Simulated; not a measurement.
# As3Ru2: what a guessed cell relaxes into

The task: take a trial cell of As3Ru2 to zero force and stress, then test the end with a random kick.

Program: an electronic-structure code. Level of theory: DFT PBE, scalar-relativistic, plane waves, PAW. These are calculated values, not measurements.

## (1) The system as given

Symmetry: Pm-3m, No. 221, cubic system. The conventional cell has a = 4.550 Å, b = 4.550 Å, c = 4.550 Å, α = 90.00°, β = 90.00°, γ = 90.00°. Around As (site symmetry 4/mmm) lie 6 Ru at 2.27 to 3.22 Å. Around Ru (site symmetry m-3m) lie 12 As at 3.22 Å. Around Ru (site symmetry m-3m) lie 6 As at 2.27 Å.

Coordinates:

```
As Ru
1.0
     4.54965    0.00000    0.00000
     0.00000    4.54965    0.00000
     0.00000    0.00000    4.54965
As Ru
3 2
Direct
  0.50000 0.00000 0.00000
  0.00000 0.50000 0.00000
  0.00000 0.00000 0.50000
  0.50000 0.50000 0.50000
  0.00000 0.00000 0.00000
```

Recipe of the guess: random cell by space group and Wyckoff sites (Pm-3m, No. 221). Its size is a rough estimate.

## (2) The guess as it stands, on a coarse mesh

input.yaml

```yaml
crystal:
  lattice:
    - [4.54965344, 0.0, 0.0]
    - [0.0, 4.54965344, 0.0]
    - [0.0, 0.0, 4.54965344]
  atoms:
    - { symbol: As, position: [0.5, 0.0, 0.0] }
    - { symbol: As, position: [0.0, 0.5, 0.0] }
    - { symbol: As, position: [0.0, 0.0, 0.5] }
    - { symbol: Ru, position: [0.5, 0.5, 0.5] }
    - { symbol: Ru, position: [0.0, 0.0, 0.0] }
basis:
  ecutwfc: 420
kpoints:
  mp_grid: { grid: [4, 4, 4] }
hamiltonian:
  xc: pbe
scf:
  occupations: { method: gaussian, width: 0.1 }
  lower_state_search: "off"
output:
  forces: true
  stress: true
  eigenvalues: true
```

Command:

```sh
dft run input.yaml --threads 1 --pin off --max-ram 2048MiB --backend cpu --events-out ev --progress --plain --runs-dir out
```

Output, shortened:

```text
[...]
SCF converged after 8 iterations
Free energy (F): -26320.322919 eV
[...]
E sigma→0 (E₀):  -26320.307702 eV
Entropy (-TS):   -0.030434 eV (-6.087 meV/atom)
Fermi energy:    13.673800 eV
[...]
--- Forces (eV/Å), atoms counted from 1 ---
  atom   1  As    -0.00000000    -0.00000000     0.00000000
  atom   2  As    -0.00000000     0.00000000     0.00000000
  atom   3  As    -0.00000000     0.00000000     0.00000000
  atom   4  Ru     0.00000000    -0.00000000     0.00000000
  atom   5  Ru    -0.00000000    -0.00000000    -0.00000000
[...]
--- Stress (GPa, compression-positive) ---
       11.260845       0.000000       0.000000
       -0.000000      11.260845       0.000000
        0.000000       0.000000      11.260845
  P = ⅓ Tr σ = 11.2608 GPa (112.608 kbar)
--- Band table (eV; the first three rows and the last of 10) ---
[...]
```

Wall time 2.1 s (1 thread of Arm Neoverse V2, shared host); peak memory 0.35 GiB.

From the probe: pressure 11.3 GPa, largest force 0.00 eV/Å, gap on this mesh none (metal). A guess like this is first relaxed loosely on the coarse mesh.

## (3) Rough relaxation on the coarse mesh

Edit input.yaml of step 2 so:

```diff
@@ -24 +24,6 @@
   eigenvalues: true
+relax:
+  adjacent_minimum: "off"
+  f_tol: 0.04
+  max_steps: 70
+  cell: { stress_tol: 0.4 }
```

Command:

```sh
dft run input.yaml --threads 1 --pin off --max-ram 2048MiB --backend cpu --events-out ev --progress --plain --runs-dir out
```

Output:

```text
Warning: RAYON_NUM_THREADS=1 ignored (pool sized by the plan → 1); use --threads N
Engine: dft, aarch64-unknown-linux-gnu
Pseudopotentials: kind: paw
Pseudopotential: As, paw, valence charge 15, recommended cutoff 420 eV (normal), As.paw
Pseudopotential: Ru, paw, valence charge 16, recommended cutoff 420 eV (normal), Ru.paw
Functional definition: PBE
  parameter kappa = 0.804
  parameter beta = 0.06672455060314922
  exchange = pbe_x(kappa = kappa, mu = beta*pi^2/3)
  correlation = pbe_c(beta = beta)
Crystal: 5 atoms, lattice volume = 94.175 Å³
Basis set: ecut = 420 eV, 1839 PW (Γ), exchange–correlation on 64×64×64 points (8 copies of the dense FFT grid, shifted against one another)
Bands: 47, of which v1, the nominal top of the filled ones, is band 39 counted from 1 (38 counted from 0)
Symmetry: 48 space group operations
Space group: Pm-3m (ITA 221), of the structure as read, at distance tolerance 4.5e-5 Å
k-points: 10 of 64
Non-local potential: As, projectors of the file, l = 0: 2, l = 1: 2, l = 2: 3, l = 3: 1
Non-local potential: Ru, projectors of the file, l = 0: 3, l = 1: 2, l = 2: 2, l = 3: 1
PAW form: soft (Blöchl's): semilocal exchange-correlation on the pseudo side does not see the compensation charge
PAW one-centre angular grid: As, 590 points (default); XC on 64 Gauss nodes
PAW one-centre angular grid: Ru, 590 points (default); XC on 64 Gauss nodes
Initial density: superposition of atomic densities (neutral atoms: chi_scale 0, normalization atom), corrected by the library's trained network
Initial wavefunctions: pseudopotential atomic-orbital guess
Functional: x = pbe(κ = 0.804, μ = 0.2195149727645171), c = pbe(β = 0.06672455060314922)
SCF iter   1: F=—  HF=-26320.373595 eV  |F-HF|=—  |Δ(HF+E_count)|=         —  Δρ=2.19e-2  dr2=1.18e0  ethr=1.77e-3  ⟨swp⟩=6.0  Hψ=1645  notcnv=0
preconditioner: auto → Kerker (q_TF=auto, 2.638 Å⁻¹)  [metal: Δε(μ)=0.084 eV  Ē_g=7.249 eV  σ=0.100 eV  W_gap=0.44  n_scr=26 (ndim 8)  ℏωp=21.3 eV  f_vac=0.000  D(μ)=6.22/eV (n_scr^D=80)]
SCF iter   2: F=—  HF=-26320.339864 eV  |F-HF|=—  |Δ(HF+E_count)|=   3.37e-2  Δρ=1.12e-2  dr2=3.31e-1  ethr=1.53e-3  ⟨swp⟩=1.0  Hψ=550  notcnv=0
SCF iter   3: F=—  HF=-26320.323589 eV  |F-HF|=—  |Δ(HF+E_count)|=   1.63e-2  Δρ=1.58e-3  dr2=8.27e-3  ethr=4.29e-4  ⟨swp⟩=1.0  Hψ=456  notcnv=0  defer=1
SCF iter   4: F=—  HF=-26320.322859 eV  |F-HF|=—  |Δ(HF+E_count)|=   7.30e-4  Δρ=4.65e-4  dr2=3.61e-4  ethr=1.07e-5  ⟨swp⟩=1.4  Hψ=521  notcnv=0  defer=1
SCF iter   5: F=—  HF=-26320.322762 eV  |F-HF|=—  |Δ(HF+E_count)|=   9.66e-5  Δρ=2.07e-4  dr2=5.19e-5  ethr=4.69e-7  ⟨swp⟩=2.1  Hψ=728  notcnv=0  defer=1
SCF iter   6: F=—  HF=-26320.322917 eV  |F-HF|=—  |Δ(HF+E_count)|=   1.55e-4  Δρ=9.27e-5  dr2=1.21e-5  ethr=6.74e-8  ⟨swp⟩=2.0  Hψ=790  notcnv=0  defer=1
SCF iter   7: F=—  HF=-26320.322919 eV  |F-HF|=—  |Δ(HF+E_count)|=   1.46e-6  Δρ=1.94e-5  dr2=4.01e-7  ethr=1.57e-8  ⟨swp⟩=1.1  Hψ=457  notcnv=0  defer=1
SCF iter   8: F=-26320.322919 eV  HF=-26320.322919 eV  |F-HF|=1.24e-8  |Δ(HF+E_count)|=   5.75e-8  Δρ=5.23e-6  dr2=2.95e-8  ethr=1.30e-10  ⟨swp⟩=8.9  Hψ=1866  notcnv=0
SCF 1 converged in 8 iterations: F = -26320.322919 eV  dr2 = 2.95e-8
relax step   1: F+E_penalty+E_count = -26320.32291898 eV  Δ(F+E_penalty+E_count) = +0.000e0 eV  max|allowed force component| = 1.081e-28 eV/Å  Δτ_max = 0.0000 Å  P = +11.261 GPa  Ω = 94.175 Å³  (8 SCF iters, dr2 threshold 1.00e-7 eV, accepted)
Crystal: 5 atoms, lattice volume = 103.845 Å³
Basis set: ecut = 420 eV, 2007 PW (Γ), exchange–correlation on 64×64×64 points (8 copies of the dense FFT grid, shifted against one another)
Initial density: handed on by an earlier stage of this run
Initial wavefunctions: those handed on with the density
iter 1 solved again at ethr=3.25e-4 eV; its pass at ethr=3.10e-3 eV (dr2=2.50e-1 eV) is discarded
SCF iter   1: F=—  HF=-26320.617505 eV  |F-HF|=—  |Δ(HF+E_count)|=         —  Δρ=1.07e-2  dr2=2.50e-1  ethr=3.25e-4  ⟨swp⟩=1.7  Hψ=2098  notcnv=0
preconditioner: auto → Kerker (q_TF=auto, 2.596 Å⁻¹)  [metal: Δε(μ)=0.079 eV  Ē_g=6.662 eV  σ=0.100 eV  W_gap=0.41  n_scr=26 (ndim 8)  ℏωp=20.3 eV  f_vac=0.000  D(μ)=4.79/eV (n_scr^D=32)]
SCF iter   2: F=—  HF=-26320.609172 eV  |F-HF|=—  |Δ(HF+E_count)|=   8.33e-3  Δρ=5.19e-3  dr2=5.73e-2  ethr=3.25e-4  ⟨swp⟩=1.0  Hψ=470  notcnv=0
SCF iter   3: F=—  HF=-26320.607124 eV  |F-HF|=—  |Δ(HF+E_count)|=   2.05e-3  Δρ=7.08e-4  dr2=5.40e-4  ethr=7.44e-5  ⟨swp⟩=1.0  Hψ=470  notcnv=0
SCF iter   4: F=—  HF=-26320.607162 eV  |F-HF|=—  |Δ(HF+E_count)|=   3.76e-5  Δρ=3.16e-4  dr2=2.46e-4  ethr=7.02e-7  ⟨swp⟩=2.0  Hψ=844  notcnv=0
SCF iter   5: F=—  HF=-26320.607083 eV  |F-HF|=—  |Δ(HF+E_count)|=   7.81e-5  Δρ=1.33e-4  dr2=3.15e-5  ethr=3.19e-7  ⟨swp⟩=2.0  Hψ=702  notcnv=0
SCF iter   6: F=—  HF=-26320.607078 eV  |F-HF|=—  |Δ(HF+E_count)|=   5.32e-6  Δρ=5.61e-5  dr2=5.01e-6  ethr=4.09e-8  ⟨swp⟩=2.0  Hψ=765  notcnv=0
SCF iter   7: F=—  HF=-26320.607077 eV  |F-HF|=—  |Δ(HF+E_count)|=   1.50e-6  Δρ=1.99e-5  dr2=6.62e-7  ethr=6.50e-9  ⟨swp⟩=2.0  Hψ=634  notcnv=0
SCF iter   8: F=-26320.607076 eV  HF=-26320.607076 eV  |F-HF|=9.58e-9  |Δ(HF+E_count)|=   1.59e-7  Δρ=4.58e-6  dr2=2.28e-8  ethr=6.49e-10  ⟨swp⟩=4.9  Hψ=1701  notcnv=0
SCF 2 converged in 8 iterations: F = -26320.607076 eV  dr2 = 2.28e-8
relax step   2: F+E_penalty+E_count = -26320.60707644 eV  Δ(F+E_penalty+E_count) = -2.842e-1 eV  max|allowed force component| = 1.705e-29 eV/Å  Δτ_max = 0.0000 Å  P = -0.788 GPa  Ω = 103.845 Å³  energy of the carried Pulay correction = -2.383e-3 eV  (8 SCF iters, dr2 threshold 5.00e-7 eV, accepted)
Crystal: 5 atoms, lattice volume = 103.152 Å³
iter 1 solved again at ethr=1.82e-6 eV; its pass at ethr=3.10e-3 eV (dr2=1.40e-3 eV) is discarded
SCF iter   1: F=—  HF=-26320.609121 eV  |F-HF|=—  |Δ(HF+E_count)|=         —  Δρ=7.34e-4  dr2=1.32e-3  ethr=1.82e-6  ⟨swp⟩=2.0  Hψ=1966  notcnv=0
preconditioner: auto → Kerker (q_TF=auto, 2.599 Å⁻¹)  [metal: Δε(μ)=0.057 eV  Ē_g=6.708 eV  σ=0.100 eV  W_gap=0.30  n_scr=26 (ndim 8)  ℏωp=20.4 eV  f_vac=0.000  D(μ)=4.67/eV (n_scr^D=32)]
SCF iter   2: F=—  HF=-26320.609083 eV  |F-HF|=—  |Δ(HF+E_count)|=   3.79e-5  Δρ=3.63e-4  dr2=3.29e-4  ethr=1.71e-6  ⟨swp⟩=1.0  Hψ=470  notcnv=0
SCF iter   3: F=—  HF=-26320.609178 eV  |F-HF|=—  |Δ(HF+E_count)|=   9.55e-5  Δρ=5.25e-5  dr2=6.25e-6  ethr=4.28e-7  ⟨swp⟩=1.0  Hψ=470  notcnv=0
SCF iter   4: F=—  HF=-26320.609177 eV  |F-HF|=—  |Δ(HF+E_count)|=   1.61e-6  Δρ=2.53e-5  dr2=1.10e-6  ethr=8.12e-9  ⟨swp⟩=2.0  Hψ=696  notcnv=0
iter 5 did not close the SCF: its close was put off for the readings that it lacked (scf_convergence_deferred on its scf_iter line)
SCF iter   5: F=-26320.609176 eV  HF=-26320.609176 eV  |F-HF|=2.75e-8  |Δ(HF+E_count)|=   2.39e-7  Δρ=7.77e-6  dr2=8.87e-8  ethr=1.43e-9  ⟨swp⟩=2.0  Hψ=702  notcnv=0
SCF iter   6: F=-26320.609176 eV  HF=-26320.609176 eV  |F-HF|=2.12e-9  |Δ(HF+E_count)|=   1.83e-9  Δρ=2.24e-6  dr2=7.07e-9  ethr=1.15e-10  ⟨swp⟩=2.0  Hψ=1540  notcnv=0
SCF 3 converged in 6 iterations: F = -26320.609176 eV  dr2 = 7.07e-9
relax step   3: F+E_penalty+E_count = -26320.60917631 eV  Δ(F+E_penalty+E_count) = -2.100e-3 eV  max|allowed force component| = 8.207e-30 eV/Å  Δτ_max = 0.0000 Å  P = -0.104 GPa  Ω = 103.152 Å³  energy of the carried Pulay correction = -2.220e-3 eV  (6 SCF iters, dr2 threshold 5.00e-7 eV, accepted)
Initial wavefunctions: pseudopotential atomic-orbital guess (no wavefunctions were taken with the density)
iter 1 solved again at ethr=3.91e-7 eV; its pass at ethr=3.10e-3 eV (dr2=3.01e-4 eV) is discarded
SCF iter   1: F=—  HF=-26320.610978 eV  |F-HF|=—  |Δ(HF+E_count)|=         —  Δρ=2.26e-4  dr2=2.88e-6  ethr=3.91e-7  ⟨swp⟩=3.0  Hψ=2619  notcnv=0
preconditioner: auto → Kerker (q_TF=auto, 2.599 Å⁻¹)  [metal: Δε(μ)=0.054 eV  Ē_g=6.707 eV  σ=0.100 eV  W_gap=0.29  n_scr=26 (ndim 8)  ℏωp=20.4 eV  f_vac=0.000  D(μ)=4.68/eV (n_scr^D=32)]
SCF iter   2: F=—  HF=-26320.611268 eV  |F-HF|=—  |Δ(HF+E_count)|=   2.91e-4  Δρ=1.18e-4  dr2=1.14e-6  ethr=3.74e-9  ⟨swp⟩=2.0  Hψ=842  notcnv=0
SCF iter   3: F=—  HF=-26320.611330 eV  |F-HF|=—  |Δ(HF+E_count)|=   6.19e-5  Δρ=3.25e-5  dr2=1.26e-7  ethr=1.48e-9  ⟨swp⟩=2.0  Hψ=552  notcnv=0
SCF iter   4: F=—  HF=-26320.611335 eV  |F-HF|=—  |Δ(HF+E_count)|=   4.27e-6  Δρ=3.74e-6  dr2=9.75e-9  ethr=1.64e-10  ⟨swp⟩=2.8  Hψ=892  notcnv=0
iter 5 did not close the SCF: its close was put off for the readings that it lacked (scf_convergence_deferred on its scf_iter line)
SCF iter   5: F=-26320.611335 eV  HF=-26320.611335 eV  |F-HF|=7.64e-11  |Δ(HF+E_count)|=   1.69e-8  Δρ=4.56e-7  dr2=2.58e-10  ethr=1.27e-11  ⟨swp⟩=2.2  Hψ=778  notcnv=0
SCF iter   6: F=-26320.611335 eV  HF=-26320.611335 eV  |F-HF|=1.82e-11  |Δ(HF+E_count)|=  1.82e-11  Δρ=1.55e-7  dr2=4.23e-11  ethr=1.00e-12  ⟨swp⟩=2.1  Hψ=1379  notcnv=0
SCF 4 converged in 6 iterations: F = -26320.611335 eV  dr2 = 4.23e-11
relax step   4: F+E_penalty+E_count = -26320.61133463 eV  Δ(F+E_penalty+E_count) = -2.158e-3 eV  max|allowed force component| = 1.525e-29 eV/Å  Δτ_max = 0.0000 Å  P = -0.095 GPa  Ω = 103.152 Å³  stress off target by 9.54e-2 GPa  SCF on the basis re-selected at this cell (its energy is not comparable with the rows above)  (6 SCF iters)
basis re-selected at this cell: Δ(F+E_penalty+E_count) = -2.158e-3 eV, ΔP = +0.008 GPa vs the last step (what re-selecting the basis moved, of the pressure what is left beyond the Pulay correction that the steps carried, after the strain that the cell walked since its last selection, with what the two solves' SCF thresholds leave and, on support functions, any second-order correction that the steps lacked; it is no measure of the basis error at this ecutwfc). This SCF's stress stands 9.54e-2 GPa from its target on what of the cell is left free (relax.cell.stress_tol is 4.00e-1 GPa) and its largest allowed force component is 1.53e-29 eV/Å (relax.f_tol is 4.00e-2 eV/Å): within both
SCF converged after 6 iterations
Free energy (F): -26320.611335 eV
Harris-Foulkes:  -26320.611335 eV  (|F-HF|=1.82e-11)
Internal energy: -26320.587924 eV  (E = F + TS)
E sigma→0 (E₀):  -26320.599629 eV
Entropy (-TS):   -0.023410 eV (-4.682 meV/atom)
Fermi energy:    12.058817 eV
--- Per-component energies (eV) ---
  E_band       = -1074.388699
  E_kinetic    = 1337.883441
  E_local      = -8945.298159  (includes V_loc(G=0)·N_el)
  E_nonlocal   = -1316.912286
  E_hartree    = 4154.919684
  E_xc         = -613.952184
  E_vxc        = -709.479196  (∫ρ·V_xc dr)
  E_paw        = -12429.454136  (= ΣΔE_a)
  E_vpaw       = 249.578751  (= ΣTr[D̂ρ^β])
  E_aug_tail   = -0.000324  (compensation charges beyond the density's cutoff)
  E_ewald      = -8507.773961
  E_smearing   = -0.023410  (= −TS)
  E_closure    = -0.000000  (closes the sum)
  Σ components = -26320.611335   (vs F -26320.611335, Δ=0.00e0)
--- Forces (eV/Å), atoms counted from 1 ---
  atom   1  As     0.00000000     0.00000000     0.00000000
  atom   2  As    -0.00000000    -0.00000000     0.00000000
  atom   3  As    -0.00000000     0.00000000    -0.00000000
  atom   4  Ru     0.00000000     0.00000000     0.00000000
  atom   5  Ru     0.00000000    -0.00000000    -0.00000000
  max |Σ_I F_I| component: 1.84e-29 eV/Å
--- Stress (GPa, compression-positive) ---
       -0.095448       0.000000      -0.000000
        0.000000      -0.095448       0.000000
       -0.000000       0.000000      -0.095448
  P = ⅓ Tr σ = -0.0954 GPa (-0.954 kbar)
--- Band table (eV; the first three rows and the last of 10) ---
  k-point 0: bands = ["-60.6827", "-59.3635", "-30.8110", "-30.8110", "-30.8110", "-29.3863", "-29.3863", "-29.3863", "-24.0678", "-24.0678", "-24.0639", "-24.0639", "-24.0639", "-24.0590", "-23.9831", "-23.9831", "-23.9831", "-23.9769", "-23.9769", "-23.9765", "-23.9635", "-23.9635", "-23.9635", "-0.9383", "1.5053", "1.5053", "8.1334", "8.1334", "8.1334", "9.4385", "9.4385", "9.4385", "11.0369", "11.0369", "11.7075", "11.7075", "11.7075", "12.0519", "12.0519", "12.0519", "12.4289", "12.4289", "12.6908", "13.4453", "13.4453", "13.4453", "19.2411"]
  k-point 1: bands = ["-60.6826", "-59.3634", "-30.8206", "-30.8113", "-30.8113", "-29.3866", "-29.3863", "-29.3863", "-24.0678", "-24.0667", "-24.0638", "-24.0638", "-24.0638", "-24.0601", "-23.9832", "-23.9799", "-23.9799", "-23.9769", "-23.9766", "-23.9660", "-23.9660", "-23.9635", "-23.9618", "-0.6309", "1.3891", "1.5473", "7.2714", "8.1377", "8.1377", "9.0138", "9.0138", "9.4848", "10.2817", "10.4849", "11.6084", "11.6471", "11.6646", "11.6646", "11.9827", "12.9121", "12.9121", "13.1147", "13.4941", "13.4941", "14.0265", "14.4138", "18.7386"]
  k-point 2: bands = ["-60.6825", "-59.3634", "-30.8303", "-30.8116", "-30.8116", "-29.3869", "-29.3863", "-29.3863", "-24.0677", "-24.0649", "-24.0638", "-24.0638", "-24.0638", "-24.0619", "-23.9832", "-23.9769", "-23.9766", "-23.9734", "-23.9734", "-23.9716", "-23.9716", "-23.9635", "-23.9469", "-0.1998", "1.1351", "1.5907", "6.7209", "8.2132", "8.2132", "8.5962", "8.5962", "9.5177", "9.5340", "9.7850", "11.5838", "11.8190", "11.8430", "11.8430", "11.9793", "13.1816", "13.1816", "13.4582", "13.8998", "13.8998", "14.1545", "16.7797", "17.3079"]
  k-point 9: bands = ["-60.6820", "-59.3634", "-30.8313", "-30.8313", "-30.8313", "-29.3868", "-29.3868", "-29.3868", "-24.0671", "-24.0651", "-24.0651", "-24.0651", "-24.0622", "-24.0622", "-23.9729", "-23.9729", "-23.9729", "-23.9707", "-23.9707", "-23.9707", "-23.9461", "-23.9461", "-23.9461", "1.4990", "1.4990", "1.4990", "5.7146", "6.7100", "6.7100", "6.7100", "6.9955", "6.9955", "11.8589", "11.8589", "11.8844", "11.8844", "11.8844", "12.1437", "12.1437", "12.1437", "12.2658", "14.4822", "14.4822", "14.4822", "19.8935", "19.8935", "19.8935"]
--- Relaxed structure (3 steps of the walk, 3 accepted, 1 SCFs on fresh bases) ---
  F+E_penalty+E_count = -26320.61133463 eV   max|allowed force component| = 1.525e-29 eV/Å   (the final SCF, on the basis selected at the relaxed cell)
  cell:  # Å, volume = 103.1525 Å³
    - [4.689860406857239, -4.794763090714055e-34, -1.0271626370065256e-33]
    - [-4.794763090714055e-34, 4.689860406857239, 0.0]
    - [-9.950638046000717e-34, 0.0, 4.689860406857239]
  atoms:
    - { symbol: As, position: [0.5, 2.7559475852176544e-38, 8.819032270809736e-38] }
    - { symbol: As, position: [5.2914193624476745e-37, 0.5, 8.819032270809479e-38] }
    - { symbol: As, position: [5.291419362465742e-37, -1.3779737922911213e-37, 0.5] }
    - { symbol: Ru, position: [0.5, 0.5, 0.5] }
    - { symbol: Ru, position: [-3.5276129083017334e-37, -1.1023790337661638e-37, -1.32285484060538e-37] }
```

Wall time 9.2 s (1 thread of Arm Neoverse V2, shared host); peak memory 0.37 GiB.

Relaxation path:

| step | E - E(step 1) (eV/cell) | largest force component (eV/Å) | pressure (GPa) | volume (Å³) |
| --- | --- | --- | --- | --- |
| 1 | 0.0000 | 0.0000 | 11.26 | 94.17 |
| 2 | -0.2842 | 0.0000 | -0.79 | 103.85 |
| 3 | -0.2863 | 0.0000 | -0.10 | 103.15 |
| 4 | -0.2884 | 0.0000 | -0.10 | 103.15 |

Step 1 is the start. Step 4 repeats the geometry before it on a plane-wave basis chosen anew for that cell, so its energy need not be comparable with the rows above.

|  | before | after | change |
| --- | --- | --- | --- |
| a (Å) | 4.550 | 4.690 | +3.1 % |
| b (Å) | 4.550 | 4.690 | +3.1 % |
| c (Å) | 4.550 | 4.690 | +3.1 % |
| volume (Å³/atom) | 18.83 | 20.63 | +9.5 % |
| shortest distance (Å) | 2.275 | 2.345 | +3.1 % |
| space group (0.01 Å) | Pm-3m | Pm-3m | same |

The run keeps the 48 symmetry operations of the start, so it could not have lowered the symmetry.

## (4) Spin check on a coarse mesh

input.yaml

```yaml
crystal:
  lattice:
    - [4.6898604069, 0.0, 0.0]
    - [0.0, 4.6898604069, 0.0]
    - [0.0, 0.0, 4.6898604069]
  atoms:
    - { symbol: As, position: [0.5, 0.0, 0.0] }
    - { symbol: As, position: [0.0, 0.5, 0.0] }
    - { symbol: As, position: [0.0, 0.0, 0.5] }
    - { symbol: Ru, position: [0.5, 0.5, 0.5], spin: 1.0 }
    - { symbol: Ru, position: [0.0, 0.0, 0.0], spin: 1.0 }
basis:
  ecutwfc: 420
kpoints:
  mp_grid: { grid: [4, 4, 4] }
hamiltonian:
  xc: pbe
scf:
  occupations: { method: gaussian, width: 0.1 }
  lower_state_search: "off"
output:
  forces: true
  stress: true
  eigenvalues: true
  populations: true
magnetization:
  spin_polarized: true
```

Command:

```sh
dft run input.yaml --threads 1 --pin off --max-ram 2048MiB --backend cpu --events-out ev --progress --plain --runs-dir out
```

Output, shortened:

```text
[...]
SCF converged after 28 iterations
Magnetization: 0.7606 μB (38.8803 up, 38.1197 down)
Absolute magnetization: 1.8859 μB (∫|ρ↑−ρ↓|, with the PAW one-centre terms)
Spin contamination: 0.2862 ħ² per cell (⟨S²⟩ above its minimum at these occupations)
[...]
        0.000000       0.568058       0.000000
        0.000000       0.000000       0.568058
  P = ⅓ Tr σ = 0.5681 GPa (5.681 kbar)
--- Band table (eV; the first three rows and the last of 20) ---
[...]
--- Löwdin populations: 5 sites ---
  site symbol       q [e]    m [muB]
     0     As     14.9651    -0.1442
     1     As     14.9651    -0.1442
     2     As     14.9651    -0.1442
     3     Ru     15.9344     1.3613
     4     Ru     15.9533    -0.1654
  spilling = 0.002819 (of n_electrons = 77.000000)
```

Wall time 12 s (1 thread of Arm Neoverse V2, shared host); peak memory 0.39 GiB.

Per atom:

```csv
atom,moment in the atom's sphere (μB),Löwdin electrons
As1,-0.06,14.97
As2,-0.06,14.97
As3,-0.06,14.97
Ru4,1.27,15.93
Ru5,-0.16,15.95
```

The Löwdin counts miss 0.22 of the 77 electrons, which the atomic orbitals do not span, so they are no charges.

The same cell is solved with trial moments on Ru. The largest site moment that stays is 1.27 μB and the cell's total 0.76 μB. The workflow keeps spin only above 0.25 μB on a site, so spin is kept from here on.

(Part 1 of 4 ends here.)
